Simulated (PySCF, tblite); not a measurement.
**C₆H₁₀BrN₃: geometry, infrared bands and NMR shifts**

Aim: predict the infrared bands and NMR shifts of C₆H₁₀BrN₃ (`CC(C)Cn1nncc1Br`).

The runs use tblite 0.8.0 and PySCF 2.14.0, with density-fitted response routines of our own; the level of theory stands in each step. All values are computed, except where a source is named. Atoms count from 0, in the outputs and in this text.

**1. Starting geometry**

20 atoms, charge 0, multiplicity 1; geometry from: force field or distance geometry start.

Bonds of the start (Å): C0–C1 1.51, C1–C2 1.51, C1–C3 1.51, C3–N4 1.45, N4–N5 1.33, N5–N6 1.35, N6–C7 1.36, C7–C8 1.38, C8–Br9 1.91, C8–N4 1.36, C0–H10 1.14, C0–H11 1.11, C0–H12 1.12, C1–H13 1.14, C2–H14 1.13, C2–H15 1.10, C2–H16 1.13, C3–H17 1.12, C3–H18 1.11, C7–H19 1.10.

**2. Geometry optimisation with GFN2-xTB**

The job: settings as JSON, then the geometry in Å.

```
{"job": {"kind": "relax", "xc": "GFN2-xTB", "basis": "xTB"}, "charge": 0, "multiplicity": 1}
C     -1.582200    -1.015300    -0.406000
C     -1.036700     0.173400     0.339000
C     -2.072000     1.267500     0.479500
C      0.154400     0.810800    -0.332300
N      1.271400    -0.108900    -0.484000
N      1.548000    -0.916800    -1.504000
N      2.689100    -1.581900    -1.248400
C      3.137500    -1.177100    -0.032700
C      2.241400    -0.241700     0.455700
Br     2.304300     0.701700     2.115900
H     -2.712400    -0.948000    -0.297700
H     -1.342300    -0.971200    -1.492200
H     -1.285100    -1.981200     0.067400
H     -0.756800    -0.112000     1.401600
H     -1.754500     2.041900     1.239400
H     -3.093000     0.888800     0.659300
H     -2.030800     1.840800    -0.490400
H      0.467600     1.649700     0.342600
H     -0.195200     1.214500    -1.305500
H      4.042100    -1.524200     0.490000
```

Command:

```console
OMP_NUM_THREADS=1 python probes_run.py task.json out
```

One launch serves the whole session: the jobs run in the order shown.

The log of the run:

```text
step      E/eV     max force
  0    -837.10844    2.670
  1    -837.40956    0.750
  2    -837.48988    0.628
  3    -837.54996    0.514
  4    -837.57985    0.374
  5    -837.60149    0.420
  6    -837.62115    0.353
  7    -837.63858    0.287
  8    -837.65150    0.276
  9    -837.66193    0.232
 10    -837.67115    0.287
 11    -837.67908    0.205
 12    -837.68465    0.178
 13    -837.68840    0.165
 14    -837.69188    0.146
 15    -837.69566    0.152
 16    -837.69917    0.130
 17    -837.70182    0.118
 18    -837.70380    0.111
 19    -837.70589    0.115
 20    -837.70876    0.148
 21    -837.71231    0.135
 22    -837.71563    0.126
 23    -837.71820    0.121
 24    -837.72050    0.109
 25    -837.72312    0.124
 26    -837.72624    0.143
 27    -837.72973    0.132
 28    -837.73380    0.160
 29    -837.73921    0.195
 30    -837.74652    0.237
 31    -837.75477    0.265
 32    -837.76189    0.206
 33    -837.76618    0.200
 34    -837.76451    0.302
 35    -837.77330    0.141
 36    -837.77606    0.104
 37    -837.78118    0.083
 38    -837.78204    0.077
 39    -837.78400    0.082
 40    -837.78500    0.092
 41    -837.78658    0.101
 42    -837.78826    0.125
 43    -837.79014    0.101
 44    -837.79156    0.081
 45    -837.79250    0.070
 46    -837.79315    0.064
 47    -837.79374    0.059
 48    -837.79429    0.060
 49    -837.79471    0.049
 50    -837.79504    0.052
 51    -837.79535    0.051
 52    -837.79578    0.055
 53    -837.79615    0.058
 54    -837.79682    0.062
 55    -837.79756    0.076
 56    -837.79841    0.079
 57    -837.79929    0.077
 58    -837.80023    0.077
 59    -837.80117    0.080
 60    -837.80202    0.075
 61    -837.80270    0.059
 62    -837.80322    0.051
 63    -837.80364    0.044
 64    -837.80401    0.044
 65    -837.80434    0.042
 66    -837.80459    0.072
 67    -837.80485    0.046
 68    -837.80512    0.037
 69    -837.80535    0.034
 70    -837.80555    0.034
 71    -837.80576    0.038
 72    -837.80593    0.031
 73    -837.80605    0.019
 74    -837.80611    0.016
 75    -837.80614    0.014
 76    -837.80617    0.012
 77    -837.80620    0.011
 78    -837.80623    0.009
```

The steps of the relaxation: (not every step is listed)

| step | energy from step 0 (eV) | largest force (eV/Å) |
| --- | --- | --- |
| 0 | 0.0000 | 2.6702 |
| 1 | -0.3011 | 0.7502 |
| 2 | -0.3814 | 0.6277 |
| 3 | -0.4415 | 0.5141 |
| 4 | -0.4714 | 0.3735 |
| 5 | -0.4931 | 0.4201 |
| 6 | -0.5127 | 0.3530 |
| 7 | -0.5301 | 0.2871 |
| 8 | -0.5431 | 0.2758 |
| 14 | -0.5834 | 0.1462 |
| 20 | -0.6003 | 0.1482 |
| 26 | -0.6178 | 0.1430 |
| 32 | -0.6535 | 0.2058 |
| 38 | -0.6736 | 0.0770 |
| 44 | -0.6831 | 0.0806 |
| 50 | -0.6866 | 0.0520 |
| 56 | -0.6900 | 0.0793 |
| 62 | -0.6948 | 0.0515 |
| 68 | -0.6967 | 0.0373 |
| 73 | -0.6976 | 0.0192 |
| 74 | -0.6977 | 0.0156 |
| 75 | -0.6977 | 0.0136 |
| 76 | -0.6977 | 0.0122 |
| 77 | -0.6978 | 0.0113 |
| 78 | -0.6978 | 0.0092 |

Distances of close pairs at the start and the end, largest changes first:

```
  bond  before (Å)  after (Å)  change (Å)
 N5–N6       1.345      1.281      -0.064
C0–H10       1.137      1.087      -0.050
C2–H14       1.130      1.087      -0.043
C8–Br9       1.911      1.869      -0.042
C2–H16       1.127      1.088      -0.040
C1–H13       1.135      1.096      -0.040
C7–H19       1.101      1.069      -0.032
 C1–C3       1.509      1.538      +0.029
```

The next job starts from the end point, and lists it.

**3. Vibrational analysis with GFN2-xTB**

The job: settings as JSON, then the geometry in Å.

```
{"job": {"kind": "ir", "xc": "GFN2-xTB", "basis": "xTB"}, "charge": 0, "multiplicity": 1}
C     -1.502043    -0.971410    -0.401124
C     -1.018226     0.267722     0.345141
C     -2.121426     1.317741     0.429465
C      0.204192     0.877510    -0.360518
N      1.313259    -0.032207    -0.396250
N      1.580658    -0.779394    -1.455698
N      2.590631    -1.526701    -1.205642
C      3.023107    -1.294922     0.041970
C      2.201940    -0.326910     0.583274
Br     2.192524     0.516106     2.250917
H     -2.335502    -1.427773     0.126520
H     -1.828766    -0.705244    -1.403552
H     -0.710245    -1.711382    -0.491298
H     -0.727281    -0.018242     1.362175
H     -1.791119     2.184952     0.996218
H     -2.997337     0.901801     0.919784
H     -2.410024     1.644992    -0.566809
H      0.514433     1.793434     0.151331
H     -0.043058     1.106096    -1.399371
H      3.859137    -1.805491     0.470432
```

The log of the run:

```text
mode    cm-1     km/mol
  1      28.6      0.02
  2      54.2      0.00
  3      99.0      0.09
  4     163.4      1.60
  5     193.3      5.20
  6     199.8      7.35
  7     229.3      1.19
  8     281.2      1.16
  9     312.5      1.83
 10     342.3      2.18
 11     392.7      8.63
 12     431.4      0.18
 13     437.4      2.77
 14     622.3      0.07
 15     687.1      0.31
 16     769.6      3.37
 17     819.9      4.48
 18     870.5      1.48
 19     907.9      4.30
 20     936.9     19.62
 21     953.8      1.80
 22     979.0      4.33
 23     993.4      1.93
 24    1040.8     11.54
 25    1095.9     14.97
 26    1114.0      4.73
 27    1154.1      0.21
 28    1181.6      9.94
 29    1208.6     10.87
 30    1283.9     37.02
 31    1291.5     12.65
 32    1303.0     19.65
 33    1330.3      9.08
 34    1338.5      3.33
 35    1346.4     28.03
 36    1414.0      8.95
 37    1426.0     11.98
 38    1428.0      7.26
 39    1436.2      8.71
 40    1447.7      1.34
 41    1490.5      1.15
 42    1495.1      2.40
 43    1501.3      3.62
 44    1504.9      4.94
 45    2936.2     38.51
 46    2957.4     21.62
 47    2993.8      9.52
 48    3035.6     10.61
 49    3040.0     28.91
 50    3041.2     38.92
 51    3044.2     33.51
 52    3050.1     17.63
 53    3053.2     34.09
 54    3201.7      3.09
```

The strongest bands and the atoms that carry them (share of the mass-weighted mode):

```csv
cm⁻¹,km/mol,atoms
1284,37.0,"H17 24 %, N4 24 %, N5 22 %, N6 13 %"
1346,28.0,"N6 23 %, C7 23 %, N5 14 %, C8 13 %"
2936,38.5,H13 92 %
2957,21.6,H17 93 %
3040,28.9,"H14 37 %, H16 34 %"
3041,38.9,"H12 41 %, H14 33 %, H11 11 %"
3044,33.5,"H11 52 %, H10 26 %"
3053,34.1,"H15 73 %, H10 15 %"
```

**4. Nuclear shieldings: PBE0/pcSseg-1**

The job, as its differences from that of step 3:

```diff
@@ -1,2 +1,2 @@
-{"job": {"kind": "ir", "xc": "GFN2-xTB", "basis": "xTB"}, "charge": 0, "multiplicity": 1}
+{"job": {"kind": "nmr", "xc": "PBE0", "basis": "pcSseg-1"}, "charge": 0, "multiplicity": 1}
 C     -1.502043    -0.971410    -0.401124
```

Level: GIAO PBE0/pcSseg-1 NMR shielding, non-relativistic, gas phase.

The log of the run:

```text
coarse grid: 78496 points
cycle   1  E = -2971.8656007436  dE =  5.302e-01  |g| = 8.752e-01  |ddm| = 4.296e+00
cycle   2  E = -2971.7608060700  dE =  1.048e-01  |g| = 9.588e-01  |ddm| = 1.316e+00
cycle   3  E = -2971.9120580752  dE = -1.513e-01  |g| = 4.011e-01  |ddm| = 1.108e+00
cycle   4  E = -2971.9456190202  dE = -3.356e-02  |g| = 8.995e-02  |ddm| = 3.735e-01
cycle   5  E = -2971.9471911420  dE = -1.572e-03  |g| = 1.901e-02  |ddm| = 8.690e-02
cycle   6  E = -2971.9472673947  dE = -7.625e-05  |g| = 6.635e-03  |ddm| = 1.893e-02
cycle   7  E = -2971.9472745335  dE = -7.139e-06  |g| = 1.977e-03  |ddm| = 5.742e-03
final grid: 167024 points
cycle   8  E = -2971.9472494932  dE =  1.783e-06  |g| = 3.536e-03  |ddm| = 5.665e-03
cycle   9  E = -2971.9472418640  dE =  7.629e-06  |g| = 6.825e-03  |ddm| = 8.310e-03
cycle  10  E = -2971.9472522541  dE = -1.039e-05  |g| = 4.792e-04  |ddm| = 5.657e-03
cycle  11  E = -2971.9472523094  dE = -5.536e-08  |g| = 5.578e-05  |ddm| = 4.590e-04
cycle  12  E = -2971.9472523099  dE = -4.929e-10  |g| = 9.929e-06  |ddm| = 4.534e-05
converged SCF energy = -2971.9472523099

GIAO shielding tensors (ppm)
atom      isotropic    diamagn.    paramagn.     s11        s22        s33       span
  0 C      165.731     248.416     -82.685    152.892    159.684    184.617     31.725
  1 C      153.498     247.178     -93.681    144.540    152.222    163.731     19.192
  2 C      165.002     246.600     -81.598    150.289    155.906    188.811     38.523
  3 C      129.488     247.899    -118.411    102.997    128.677    156.789     53.792
  4 N       -5.677     327.785    -333.462   -161.903     28.169    116.704    278.607
  5 N     -139.648     317.820    -457.468   -389.113   -134.755    104.925    494.038
  6 N     -118.661     328.501    -447.163   -370.720   -176.319    191.055    561.774
  7 C       47.594     254.337    -206.743    -32.021     56.107    118.696    150.716
  8 C       54.560     250.149    -195.589    -17.297     77.875    103.102    120.400
  9 Br    2219.052    3121.542    -902.489   1644.886   2166.762   2845.509   1200.622
 10 H       30.819      30.476       0.343     26.335     27.917     38.205     11.870
 11 H       31.077      31.188      -0.111     27.750     28.221     37.262      9.512
 12 H       30.799      31.809      -1.010     24.465     32.449     35.482     11.017
 13 H       29.653      33.255      -3.603     24.291     29.409     35.257     10.966
 14 H       30.464      29.564       0.900     25.322     29.003     37.067     11.745
 15 H       30.458      28.959       1.499     26.213     27.533     37.628     11.415
 16 H       30.945      29.761       1.183     27.070     28.843     36.921      9.850
 17 H       27.381      31.798      -4.418     22.496     29.587     30.060      7.564
 18 H       27.614      31.576      -3.962     23.519     27.289     32.033      8.514
 19 H       23.932      30.645      -6.713     20.725     22.540     28.532      7.807
```

Wall time 1.8 min (1 thread of Arm Neoverse N1, shared host); peak memory 1 GiB.

Shifts follow as δ = σ(reference) − σ, with reference shieldings (ppm) from runs at the same level and on the same kind of geometry: 1H TMS 31.72, 13C TMS 186.9, 15N NH3 267.7, 79Br HBr 2622. The references are single molecules in the gas phase, so shifts against H2O, NH3, PH3, H3PO4 or CFCl3 are not on the usual liquid scales and can be off by tens of ppm. Atoms listed in one row are averaged.

```csv
atoms,environment,σ (ppm),δ (ppm),δ scaled to CDCl3
C7,aromatic CH next to a ring nitrogen,47.6,139.3,134.1
C8,aromatic carbon bearing bromine,54.6,132.4,112.4
C3,sp3 CH2 bonded to N,129.5,57.4,54.1
C1,sp3 CH,153.5,33.4,30.7
"C0, C2",methyl carbon,165.4,21.6,19.1
H19,hydrogen on an aromatic CH next to a ring nitrogen,23.93,7.78,7.44
"H17, H18",hydrogen on an sp3 CH2 bonded to N,27.50,4.22,4.08
H13,hydrogen on an sp3 CH,29.65,2.06,2.05
"H10, H11, H12, H14, H15, H16",hydrogen on a methyl carbon,30.76,0.96,1.01
N5,pyridine-type nitrogen of an azole,-139.6,407.4,–
N6,pyridine-type nitrogen of an azole,-118.7,386.4,–
N4,pyrrole-type ring nitrogen,-5.7,273.4,–
Br9,bromine bonded to C,2219,403,–
```

The scaled column applies a straight-line fit of computed shieldings to shifts measured in CDCl3, with any fitted terms for Cl, Br or S neighbours (root-mean-square error 0.16 ppm for H, 1.9 ppm for C).

Charges from the same density, by scheme (e):

```csv
atoms,Mulliken,IAO,Hirshfeld,ESP fit
"C0, C2",-0.21,-0.42,-0.12,-0.66
C1,-0.42,-0.09,-0.02,0.73
C3,0.13,-0.16,-0.02,-0.76
N4,-0.49,0.04,0.04,0.89
N5,-0.02,-0.11,-0.06,-0.35
N6,-0.24,-0.18,-0.14,-0.34
C7,0.07,-0.12,-0.05,0.27
C8,0.23,-0.08,0.01,-0.54
Br9,-0.06,0.07,0.04,0.07
```

Mayer bond orders: C0–C1 1.03, C1–C2 1.04, C1–C3 0.99, C3–N4 0.87, N4–N5 1.19, N5–N6 1.46, N6–C7 1.37, C7–C8 1.38, C8–Br9 1.02, C8–N4 1.08.

Ring of atoms N4, N5, N6, C7, C8: NICS(0) -11.8, NICS(1) -12.3, NICS(1)zz -30.5 ppm (means of both faces).

**5. What came out**

| quantity | value |
| --- | --- |
| strongest single infrared mode (GFN2-xTB) | 3041 cm⁻¹, 39 km/mol |
| zero-point energy (GFN2-xTB) | 99.9 kcal/mol |
| 13C shifts against TMS (PBE0/pcSseg-1, means over atoms taken as alike) | 139.3, 132.4, 57.4, 33.4, 21.6 ppm |
| 1H shifts against TMS (PBE0/pcSseg-1, means over atoms taken as alike) | 7.78, 4.22, 2.06, 0.96 ppm |
| 15N shifts against NH3 (PBE0/pcSseg-1) | 407.4, 386.4, 273.4 ppm |
| 79Br shifts against HBr (PBE0/pcSseg-1) | 403 ppm |

In words: Relaxing lowered the energy by 0.698 eV in 78 steps; the close pair that moved most is N5–N6, from 1.345 to 1.281 Å. All 54 modes are real, so the xTB geometry is a minimum. Unscaled tight-binding wavenumbers are off by several per cent, some by more. Its intensities can rank the bands wrongly. C8 stands next to heavy halogen, whose spin-orbit shielding this run leaves out, so the computed shift lies too far downfield, most of all for carbon beside Br or I. At PBE0/pcSseg-1: Shielding is most anisotropic at Br9 (span 1201 ppm, paramagnetic term -902 ppm). NICS(1)zz of -31 ppm above the planar ring from N4 marks a diatropic (aromatic) ring current. Spin-orbit coupling is left out, which matters for shieldings and couplings at and beside the heavy atoms.
